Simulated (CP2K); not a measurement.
**C2H6FISi (SMILES C[Si](C)(F)I), run twice**

Wanted: energy and gradient of C2H6FISi, PDG.

Program for the calculation: CP2K 2026.2.

5 further runs of the same task are left out: 1 that didn't finish, 4 set aside as unsound or not needed.

### Step 1. Starting point

The species is C2H6FISi (11 atoms), meant as a singlet with charge 0. As SMILES, `C[Si](C)(F)I`. All atoms were displaced at random from a relaxed shape.

Bond lengths: C1–Si2 1.900 Å, Si2–C3 1.857 Å, Si2–F4 1.590 Å, Si2–I5 2.474 Å, C1–H6 1.120 Å, C1–H7 1.182 Å, C1–H8 1.125 Å, C3–H9 1.136 Å, C3–H10 0.992 Å, C3–H11 1.076 Å. Some angles: C1–Si2–C3 113.1°, C1–Si2–F4 112.2°, C1–Si2–I5 102.4°, C3–Si2–F4 108.3°, C3–Si2–I5 104.9°, F4–Si2–I5 115.9°, Si2–C1–H6 118.7°, Si2–C1–H7 111.9°, Si2–C1–H8 111.4°, Si2–C3–H9 115.3°.

### Step 2. First attempt

molecule.xyz reads:

```xyz
11

C     -1.482300     0.206300     0.356000
Si     0.066100     0.292600    -0.575400
C      1.339100    -0.752600     0.193200
F     -0.112300    -0.230400    -2.068200
I      0.868800     2.605700    -0.714700
H     -1.414700     0.633000     1.367800
H     -2.263400     0.870300    -0.142500
H     -1.883400    -0.752400     0.394000
H      0.416100     0.292600    -0.575400
H      2.307700    -0.722400    -0.340000
H      1.042500    -1.799400     0.281200
```

run.inp reads:

```
&GLOBAL
   PROJECT run
   RUN_TYPE ENERGY_FORCE
   PRINT_LEVEL MEDIUM
&END GLOBAL

&FORCE_EVAL
   METHOD QUICKSTEP
   &DFT
      CHARGE 0
      MULTIPLICITY 1
      &QS
         METHOD PDG
         EPS_DEFAULT 1.0E-10
         &SE
            &COULOMB
               CUTOFF [angstrom] 50
               RC_RANGE [angstrom] 0
            &END COULOMB
            &EXCHANGE
               CUTOFF [angstrom] 50
               RC_RANGE [angstrom] 0
            &END EXCHANGE
         &END SE
      &END QS
      # cluster boundary conditions
      &POISSON
         PERIODIC NONE
         POISSON_SOLVER ANALYTIC
      &END POISSON
      # self-consistent field
      &SCF
         SCF_GUESS ATOMIC
         EPS_SCF 1.0E-06
         MAX_SCF 100
         ADDED_MOS 2
         &DIAGONALIZATION
            ALGORITHM STANDARD
         &END DIAGONALIZATION
         &MIXING
            METHOD DIRECT_P_MIXING
            ALPHA 0.4
         &END MIXING
      &END SCF
      &PRINT
         &MOMENTS
            PERIODIC F
            REFERENCE COM
            MAX_MOMENT 1
         &END MOMENTS
         &MO ON
            ENERGIES T
            OCCUPATION_NUMBERS T
            NDIGITS 6
            &EACH
               QS_SCF 0
            &END EACH
            ADD_LAST NUMERIC
         &END MO
         &HIRSHFELD OFF
         &END HIRSHFELD
      &END PRINT
   &END DFT
   # atoms, cell and kinds
   &SUBSYS
      &CELL
         ABC [angstrom] 12.6 12.4 11.4
         PERIODIC NONE
      &END CELL
      &TOPOLOGY
         COORD_FILE_NAME molecule.xyz
         COORD_FILE_FORMAT XYZ
         &CENTER_COORDINATES
         &END CENTER_COORDINATES
      &END TOPOLOGY
   &END SUBSYS
   # extra output
   &PRINT
      &FORCES ON
      &END FORCES
   &END PRINT
&END FORCE_EVAL
```

Run with:

```console
$ OMP_NUM_THREADS=1 cp2k.psmp run.inp > run.out
```

What it wrote:

```text
CP2K| version string:                                       CP2K version 2026.2
[...]
 GLOBAL| Method name                                                        CP2K
[...]
 GLOBAL| Run type                                                   ENERGY_FORCE
[...]
                             - Atoms:                                         11
[...]
                             - Spherical basis functions:                     26
[...]
 *** WARNING in particle_methods.F:720 :: The distance between the atoms 2 ***
 *** and 9 is only 0.350 angstrom and thus smaller than the threshold of   ***
 *** 0.500 angstrom                                                        ***
[...]
 Number of electrons:                                                         32
[...]
     1 P_Mix/Diag. 0.40E+00    0.0     0.82930024       -35.4501368476 -3.55E+01
[...]
    27 DIIS/Diag.  0.95E-07    0.0     0.00000045       -41.0661922299 -1.63E-12
  *** SCF run converged in    27 steps ***
  Core-core repulsion energy [eV]:                           2130.81413283225493
  Core Hamiltonian energy [eV]:                             -1860.54381539346605
  Two-electron integral energy [eV]:                        -2775.47647546675717
  Electronic energy [eV]:                                   -3248.28205312684486
  Total energy [eV]:                                        -1117.46792029458948
  Atomic reference energy [eV]:                              1141.41690716360881
  Heat of formation [kcal/mol]:                               552.27680097532732
[...]
 SE_DIPOLE| Moment [Debye]          0.88696769       4.89342097      -1.40526583
 SE_DIPOLE| Derivative [a.u.]       0.00000000       0.00000000       0.00000000
 ENERGY| Total FORCE_EVAL ( QS ) energy [hartree]            -41.066192229887008
 FORCES| Atomic forces [hartree/bohr]
 FORCES|   Atom     x               y               z               |f|
 FORCES|      1 -1.99112334E-02  6.23436559E-02 -7.97010123E-03   6.59295924E-02
 FORCES|      2 -1.16099949E+00  3.05894456E-02 -1.74768471E-02   1.16153388E+00
 FORCES|      3  1.56652719E-02 -4.79660262E-03 -1.42800064E-02   2.17330791E-02
 FORCES|      4 -7.20075236E-03  5.85971759E-03  1.03854950E-02   1.39300263E-02
 FORCES|      5 -9.26853548E-03 -9.40049275E-03 -2.03562211E-03   1.33573490E-02
 FORCES|      6  1.73885427E-03 -7.38441503E-03 -6.95836989E-03   1.02942756E-02
 FORCES|      7  1.64260817E-02 -1.80931991E-02  1.19957524E-02   2.72227495E-02
 FORCES|      8 -1.16531460E-02 -3.01773496E-02  3.27226884E-03   3.25142427E-02
 FORCES|      9  1.17433254E+00 -2.61959415E-02  8.10697525E-03   1.17465265E+00
 FORCES|     10 -1.19118194E-03 -1.58713681E-03  1.74778707E-02   1.75901643E-02
 FORCES|     11  2.06159113E-03 -1.15768173E-03 -2.51741546E-03   3.45365974E-03
 FORCES| Sum    -4.16333634E-16 -5.55111512E-16 -9.71445147E-17
 FORCES| Total atomic force                                       7.00656508E-16
[...]
```

It took 0.24 s on 1 thread of Arm Neoverse V2, shared host.

### Step 3. What went wrong

It ran to the end. The result can't be trusted all the same.

What is wrong: two atoms lie on top of or far too near each other. As the program read them, the closest atoms are 0.35 Å apart, against 0.99 Å in the sound input.

### Step 4. Try two

molecule.xyz reads:

```xyz
11

C     -1.515878     0.290831     0.377076
Si     0.070116     0.213032    -0.665815
C      1.445179    -0.715152     0.169295
F     -0.179801    -0.442979    -2.092755
I      0.812699     2.573082    -0.677797
H     -1.437122     0.587111     1.454545
H     -2.332590     0.990395    -0.113373
H     -1.967198    -0.729951     0.514399
H      1.638931    -0.426865     1.250689
H      2.282842    -0.752086    -0.361214
H      1.077144    -1.706329     0.369622
```

run.inp reads:

```
&GLOBAL
   PROJECT_NAME run
   RUN_TYPE ENERGY_FORCE
   PRINT_LEVEL MEDIUM
&END

&FORCE_EVAL
   METHOD Quickstep
   &DFT
      # Quickstep
      &QS
         METHOD PDG
         EPS_DEFAULT 1.0E-10
         &SE
            &COULOMB
               CUTOFF [angstrom] 50
               RC_RANGE [angstrom] 0
            &END
            &EXCHANGE
               CUTOFF [angstrom] 50
               RC_RANGE [angstrom] 0
            &END
         &END
      &END
      &POISSON
         PERIODIC NONE
         POISSON_SOLVER ANALYTIC
      &END
      &SCF
         SCF_GUESS ATOMIC
         EPS_SCF 1.0E-06
         MAX_SCF 150
         ADDED_MOS 2
         &DIAGONALIZATION
            ALGORITHM STANDARD
         &END
         &MIXING
            METHOD DIRECT_P_MIXING
            ALPHA 0.4
         &END
      &END
      # extra output
      &PRINT
         &MOMENTS
            PERIODIC F
            REFERENCE COM
            MAX_MOMENT 1
         &END
         &MO ON
            ENERGIES T
            OCCUPATION_NUMBERS T
            NDIGITS 6
            &EACH
               QS_SCF 0
            &END
            ADD_LAST NUMERIC
         &END
         &HIRSHFELD OFF
         &END
      &END
   &END
   # atoms, cell and kinds
   &SUBSYS
      # vacuum box
      &CELL
         ABC 12.6 12.3 11.5
         PERIODIC NONE
      &END
      &TOPOLOGY
         COORD_FILE_NAME molecule.xyz
         COORD_FILE_FORMAT XYZ
         &CENTER_COORDINATES
         &END
      &END
   &END
   # extra output
   &PRINT
      &FORCES ON
      &END
   &END
&END
```

Run with:

```console
$ OMP_NUM_THREADS=1 cp2k.psmp -i run.inp -o run.out
```

What it wrote:

```text
CP2K| version string:                                       CP2K version 2026.2
[...]
 GLOBAL| Method name                                                        CP2K
[...]
 GLOBAL| Run type                                                   ENERGY_FORCE
[...]
                             - Atoms:                                         11
[...]
                             - Spherical basis functions:                     26
[...]
 Number of electrons:                                                         32
[...]
     1 P_Mix/Diag. 0.40E+00    0.0     0.79645511       -36.2320235148 -3.62E+01
[...]
    23 DIIS/Diag.  0.13E-06    0.0     0.00000025       -41.9771986414 -2.99E-10
  *** SCF run converged in    23 steps ***
  Core-core repulsion energy [eV]:                           2035.41298806529130
  Core Hamiltonian energy [eV]:                             -1885.11261387923014
  Two-electron integral energy [eV]:                        -2585.11607928050034
  Electronic energy [eV]:                                   -3177.67065351948031
  Total energy [eV]:                                        -1142.25766545418901
  Atomic reference energy [eV]:                              1141.41690716360881
  Heat of formation [kcal/mol]:                               -19.38834831112635
[...]
 SE_DIPOLE| Moment [Debye]          1.45364555       4.21325677      -1.35181576
 SE_DIPOLE| Derivative [a.u.]       0.00000000       0.00000000       0.00000000
 ENERGY| Total FORCE_EVAL ( QS ) energy [hartree]            -41.977198641405316
 FORCES| Atomic forces [hartree/bohr]
 FORCES|   Atom     x               y               z               |f|
 FORCES|      1 -3.19436321E-02  7.32814911E-03 -3.31708553E-03   3.29408630E-02
 FORCES|      2 -7.08077979E-03  6.63999930E-03 -8.79952393E-03   1.31018569E-02
 FORCES|      3 -7.12058256E-02  1.52828675E-02  6.46160653E-02   9.73605235E-02
 FORCES|      4  5.66441224E-03  2.51283103E-02  3.50723684E-02   4.35153832E-02
 FORCES|      5 -1.00038934E-02 -3.09928903E-02 -4.26311970E-03   3.28452634E-02
 FORCES|      6  6.09066719E-03  1.87951071E-03 -2.48967934E-02   2.56997881E-02
 FORCES|      7  3.56953030E-02 -3.08664108E-02  2.14525205E-02   5.18372512E-02
 FORCES|      8  7.66168903E-03  1.96503794E-02 -1.05078662E-02   2.35638312E-02
 FORCES|      9  5.19657858E-04  5.02174846E-03 -2.86876439E-02   2.91284897E-02
 FORCES|     10  6.54041426E-02 -2.40491363E-03 -3.53213303E-02   7.43712435E-02
 FORCES|     11 -8.01741003E-04 -1.66667500E-02 -5.34759131E-03   1.75219884E-02
 FORCES| Sum    -4.16333634E-17 -2.28983499E-16 -1.24900090E-16
 FORCES| Total atomic force                                       2.64134080E-16
[...]
```

Run time: 0.24 s. Hardware: 1 thread of Arm Neoverse V2, shared host.

### Step 5. Summary of results

At PDG:

| quantity | value |
| --- | --- |
| total energy | -41.97720 Eh |
| dipole moment (of the density that the program reports) | 4.66 D |
| HOMO energy (Hartree–Fock orbitals) | -10.00 eV |
| LUMO energy (Hartree–Fock orbitals) | -1.39 eV |
| HOMO–LUMO gap (Hartree–Fock orbitals) | 8.61 eV |
| heat of formation at this unrelaxed shape | -19.4 kcal/mol |
| largest force on an atom | 5.006 eV/Å |

In words: The first attempt's energy was +24.790 eV off this one.
